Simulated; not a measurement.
# Antimony, hcp: r²SCAN0 at the r²SCAN geometry

How do the levels change when part of the exchange is made exact, and what does it cost? Spin polarisation is left out. The cell comes from an earlier r²SCAN relaxation. Exact exchange is dear, so the k-mesh is coarse, and r²SCAN is run on the same mesh for comparison.

Program: an electronic-structure code. Level of theory: DFT, plane waves (500 eV) with PBE-made PAW files, scalar-relativistic; functionals as named at each step. These are calculated values, not measurements.

## Step 1: The starting structure

The structure is hexagonal, space group P6_3/mmc (No. 194). Conventional cell: a = 3.349 Å, b = 3.349 Å, c = 5.570 Å, α = 90.00°, β = 90.00°, γ = 120.00°. Around Sb (site symmetry -6m2) lie 12 Sb at 3.35 to 3.39 Å.

Structure file:

```
CELL_PARAMETERS angstrom
3.34909 0.00000 0.00000
-1.67454 2.90040 0.00000
0.00000 0.00000 5.56982
ATOMIC_POSITIONS crystal
Sb 0.33333 0.66667 0.25000
Sb 0.66667 0.33333 0.75000
```

## Step 2: r²SCAN, coarse mesh

The run with r²SCAN.

input.yaml

```yaml
crystal:
  lattice:
    - [3.3490885194, 0.0, 0.0]
    - [-1.6745442597, 2.9003957373, 0.0]
    - [0.0, 0.0, 5.5698207734]
  atoms:
    - { symbol: Sb, position: [0.3333333333, 0.6666666667, 0.25] }
    - { symbol: Sb, position: [0.6666666667, 0.3333333333, 0.75] }
hamiltonian:
  xc: r2scan
  pseudopotentials:
    kind: paw
    paw:
      Sb: "pseudopotentials/Sb.paw"
basis:
  ecutwfc: 500
  fft_grid_basis: typed
kpoints:
  mp_grid: { grid: [6, 6, 3], shift: [0, 0, 0] }
magnetization:
  spin_polarized: false
scf:
  occupations: { method: fermi_dirac, width: 0.1 }
```

On the command line:

```console
> dft run input.yaml --threads 4 --pin off --max-ram 8192MiB --backend cpu --events-out ev --progress --plain --runs-dir out
```

The program printed (excerpt; [...] marks lines left out):

```text
Warning: RAYON_NUM_THREADS=4 ignored (pool sized by the plan → 4); use --threads N
[...]
Pseudopotentials: kind: paw
Pseudopotential: Sb, paw, valence charge 15, recommended cutoff 500 eV (meta_gga), <dir>
Functional definition: r2SCAN
[...]
Crystal: 2 atoms, lattice volume = 54.103 Å³
Basis set: ecut = 500 eV, 1341 PW (Γ), exchange–correlation on 100×100×180 points (64 copies of the dense FFT grid, shifted against one another)
Bands: 19, of which v1, the nominal top of the filled ones, is band 15 counted from 1 (14 counted from 0)
Symmetry: 24 space group operations
Space group: P63/mmc (ITA 194), of the structure as read, at distance tolerance 3.8e-5 Å
k-points: 14 of 108
[...]
SCF iter   1: F=—  HF=-12997.463077 eV  |F-HF|=—  |Δ(HF+E_count)|=         —  Δρ=5.48e-3  dr2=8.72e-3  dr2_τ=4.50e-4  ethr=1.77e-3  ⟨swp⟩=5.7  Hψ=1324  notcnv=0
[...]
SCF iter   6: F=-12997.482647 eV  HF=-12997.482647 eV  |F-HF|=8.13e-9  |Δ(HF+E_count)|=   6.77e-7  Δρ=4.22e-6  dr2=6.24e-9  dr2_τ=2.59e-10  ethr=3.33e-10  ⟨swp⟩=3.1  Hψ=607  notcnv=0
[...]
SCF converged after 6 iterations
Free energy (F): -12997.482647 eV
[...]
E sigma→0 (E₀):  -12997.471787 eV
Entropy (-TS):   -0.021720 eV (-10.860 meV/atom)
Fermi energy:    11.544740 eV
[...]
```

Wall time 0.64 s (4 threads of Arm Neoverse V2, shared host); peak memory 0.38 GiB.

## Step 3: r²SCAN0 on the coarse mesh

The run with r²SCAN0.

input.yaml, as its differences from that of step 2:

```diff
@@ -9,3 +9,3 @@
 hamiltonian:
-  xc: r2scan
+  xc: r2scan0
   pseudopotentials:
```

On the command line:

```console
> dft run input.yaml --threads 4 --pin off --max-ram 8192MiB --backend cpu --events-out ev --progress --plain --runs-dir out
```

The program printed (excerpt; [...] marks lines left out):

```text
Warning: RAYON_NUM_THREADS=4 ignored (pool sized by the plan → 4); use --threads N
[...]
[... 2 set-up lines as earlier in the session ...]
Functional definition: r2SCAN0
[...]
Crystal: 2 atoms, lattice volume = 54.103 Å³
Basis set: ecut = 500 eV, 1341 PW (Γ), exchange–correlation on 100×100×180 points (64 copies of the dense FFT grid, shifted against one another)
Bands: 19, of which v1, the nominal top of the filled ones, is band 15 counted from 1 (14 counted from 0)
[... 2 set-up lines as earlier in the session ...]
k-points: 14 of 108
[...]
SCF iter   1: F=—  HF=-12997.461561 eV  |F-HF|=—  |Δ(HF+E_count)|=         —  Δρ=5.05e-3  dr2=7.92e-3  dr2_τ=4.35e-4  ethr=1.77e-3  ⟨swp⟩=8.4  Hψ=1069  notcnv=0
[...]
Frozen-core exchange: fock
[...]
SCF iter   3: F=-12997.142695 eV  HF=-12997.142695 eV  |F-HF|=1.01e-8  |Δ(HF+E_count)|=   1.15e-7  Δρ=4.13e-6  dr2=9.18e-9  dr2_τ=2.09e-9  ethr=2.52e-11  ⟨swp⟩=4.3  Hψ=1417  notcnv=0
[...]
hybrid outer 2: dexx = +1.456e-6 eV, tail = 5.47e-8 eV, Δε = 2.19e-3 eV (about 1.05e-4 eV left of the loop's levels)
hybrid SCF converged: 2 outer / 7 inner (+7 warm-up), last move |dexx| = 1.46e-6 eV, tail = 5.47e-8 eV
Stability not checked: this state was not tested for a lower state beside it, because the functional holds exact exchange (a hybrid, or Hartree-Fock), whose exchange loop this test does not read (fock_operator; see scf.lower_state_search)
Free energy (F): -12997.142694 eV
Frozen-core exchange: fock
[...]
E sigma→0 (E₀):  -12997.139958 eV
Entropy (-TS):   -0.005473 eV (-2.737 meV/atom)
Fermi energy:    11.479816 eV
[...]
--- Band table (eV; the first three rows and the last of 14) ---
  k-point 0: bands = ["-21.4612", "-21.4509", "-21.4260", "-21.4260", "-21.4213", "-21.4213", "-21.4187", "-21.4187", "-21.3696", "-21.3696", "-3.8487", "0.3971", "4.1785", "16.3273", "16.3273", "17.8915", "18.0997", "18.0997", "20.9953"]
[...]
```

It took 6.2 s on 4 threads of Arm Neoverse V2, shared host; peak memory 1.3 GiB.

## Step 4: The functionals compared

| functional | gap on the mesh | Fermi energy (eV) | SCF cycles | exchange loops | CPU time |
| --- | --- | --- | --- | --- | --- |
| r²SCAN | none (levels filled in part) | 11.545 | 6 | - | 2 s |
| r²SCAN0 | none (levels filled in part) | 11.480 | 14 | 2 | 20 s |

## Step 5: Outcome

| quantity | value |
| --- | --- |
| r²SCAN: gap | none (levels filled in part) |
| r²SCAN0: gap | none (levels filled in part) |
| r²SCAN0: SCF cycles, exchange loops | 14, 2 |
| r²SCAN0: CPU time over that of r²SCAN | 10 |
| r²SCAN0: relative to A7 rhombohedral | +485 meV/atom |

Neither r²SCAN nor r²SCAN0 shows a clean gap on this mesh. The hybrid took 10 times as much CPU time as r²SCAN on the same settings. r²SCAN0 needed 2 outer loops of the exchange operator. To compare with dense-mesh energies, the change of r²SCAN from this mesh and smearing to its dense run (+39.4 meV/atom, from a run not shown) is added. Under r²SCAN0 it lies 485 meV/atom above A7 rhombohedral (computed apart in the same way); on such meshes a few tens of meV are uncertain for metals. Absolute energies differ from functional to functional, by eV per atom at times, and say nothing by themselves.
